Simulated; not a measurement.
# CdBiBrO2: the cost of one run

Program: an electronic-structure code. Level of theory: DFT PBE, scalar-relativistic, plane waves, PAW. These are calculated values, not measurements.

## 1. The structure to begin with

The structure is tetragonal, space group I4mm (No. 107). Conventional cell: a = 3.973 Å, b = 3.973 Å, c = 12.685 Å, α = 90.00°, β = 90.00°, γ = 90.00°. Around Cd (site symmetry 4mm) lie 4 O at 2.29 Å. Bi (site symmetry 4mm) has 4 O at 2.26 Å as nearest neighbours. Around Br (site symmetry 4mm) lie 4 Cd at 3.38 Å and 4 Bi at 3.60 Å. O (site symmetry 2mm) is surrounded by 2 Bi at 2.26 Å and 2 Cd at 2.29 Å.

Coordinates:

```cif
data_structure
_symmetry_space_group_name_H-M 'P 1'
_symmetry_Int_Tables_number 1
_cell_length_a 3.9733
_cell_length_b 3.9733
_cell_length_c 6.9368
_cell_angle_alpha 106.642
_cell_angle_beta 106.642
_cell_angle_gamma 90.000
_cell_volume 100.13
loop_
_atom_site_label
_atom_site_type_symbol
_atom_site_fract_x
_atom_site_fract_y
_atom_site_fract_z
_atom_site_occupancy
Cd1 Cd 0.84095 0.84095 0.68190 1
Bi1 Bi 0.16686 0.16686 0.33372 1
Br1 Br 0.48896 0.48896 0.97791 1
O1 O 0.75162 0.25162 0.50323 1
O2 O 0.25162 0.75162 0.50323 1
```

The structure comes from the Materials Project (structure only).

## 2. Self-consistent density

input.yaml

```yaml
crystal:
  lattice:
    - [0.0, -3.97331, 0.0]
    - [3.97331, 0.0, 0.0]
    - [-1.986655, 1.986655, 6.342333]
  atoms:
    - { symbol: Cd, position: [0.840952, 0.840952, 0.681904] }
    - { symbol: Bi, position: [0.166858, 0.166858, 0.333716] }
    - { symbol: Br, position: [0.488956, 0.488956, 0.977912] }
    - { symbol: O, position: [0.751617, 0.251617, 0.503234] }
    - { symbol: O, position: [0.251617, 0.751617, 0.503234] }
basis:
  ecutwfc: 420
  fft_grid_basis: typed
kpoints:
  mp_grid: { grid: [8, 8, 8] }
hamiltonian:
  xc: pbe
  pseudopotentials: { kind: paw }
scf:
  occupations: { method: gaussian, width: 0.05 }
output:
  forces: true
  stress: true
  eigenvalues: true
  bader: true
  write_density: true
  volumetric_format: npy
  elf: true
```

Started as:

```console
> dft run input.yaml --threads 2 --pin off --max-ram 4096MiB --backend cpu --events-out ev --progress --plain --runs-dir out
```

Q: Estimate wall time and peak memory on 2 threads of Intel Xeon at 2.50GHz (Skylake/Cascade Lake), shared host.

About 57 s, with a peak of 0.48 GiB.
